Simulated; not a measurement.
# BaMg2P2: the cost of one run

Program: an electronic-structure code. Linear response, PAW datasets, plane waves. Calculated at 0 K for a non-magnetic cell.

### 1 The structure to begin with

The cell was relaxed beforehand with PBEsol.

It is trigonal, P-3m1 (No. 164); conventional cell a = 4.343 Å, c = 7.500 Å, 24.51 Å³ an atom. Near Ba stand 6 P at 3.24 Å; near Mg stand 4 P at 2.62–2.63 Å; near P stand 4 Mg at 2.62–2.63 Å and 3 Ba at 3.24 Å.

Coordinates:

```cif
data_structure
_symmetry_space_group_name_H-M 'P-3m1'
_symmetry_Int_Tables_number 164
_cell_length_a 4.3433
_cell_length_b 4.3433
_cell_length_c 7.5003
_cell_angle_alpha 90.000
_cell_angle_beta 90.000
_cell_angle_gamma 120.000
_cell_volume 122.53
loop_
_atom_site_label
_atom_site_type_symbol
_atom_site_symmetry_multiplicity
_atom_site_Wyckoff_symbol
_atom_site_fract_x
_atom_site_fract_y
_atom_site_fract_z
_atom_site_occupancy
Ba1 Ba 1 a 0.00000 0.00000 0.00000 1
Mg1 Mg 2 d 0.66667 0.33333 0.37598 1
P1 P 2 d 0.66667 0.33333 0.72649 1
```

### 2 Phonons at Γ with PBEsol

The input, input.yaml:

```yaml
crystal:
  lattice:
    - [4.3432633786, 0.0, 0.0]
    - [-2.1716316893, 3.7613764212, 0.0]
    - [0.0, 0.0, 7.5002611714]
  atoms:
    - { symbol: Ba, position: [0.0, 0.0, 0.0] }
    - { symbol: Mg, position: [0.6666666667, 0.3333333333, 0.3759762964] }
    - { symbol: Mg, position: [0.3333333333, 0.6666666667, 0.6240237036] }
    - { symbol: P, position: [0.6666666667, 0.3333333333, 0.7264871401] }
    - { symbol: P, position: [0.3333333333, 0.6666666667, 0.2735128599] }
kpoints:
  mp_grid: { grid: [6, 6, 4] }
hamiltonian:
  xc: pbesol
scf:
  occupations: { method: fixed }
phonons:
  method: dfpt
  dielectric: true
  qpoints: [[0, 0, 0]]
  rigid_motions: translations
```

On the command line:

```bash
dft run input.yaml --threads 4 --pin off --max-ram 5529MiB --backend cpu --events-out ev --progress --plain --runs-dir out
```

What time and memory should one allow on 4 threads of Arm Neoverse V2, shared host?

About 85 s, with a peak of 1.5 GiB.
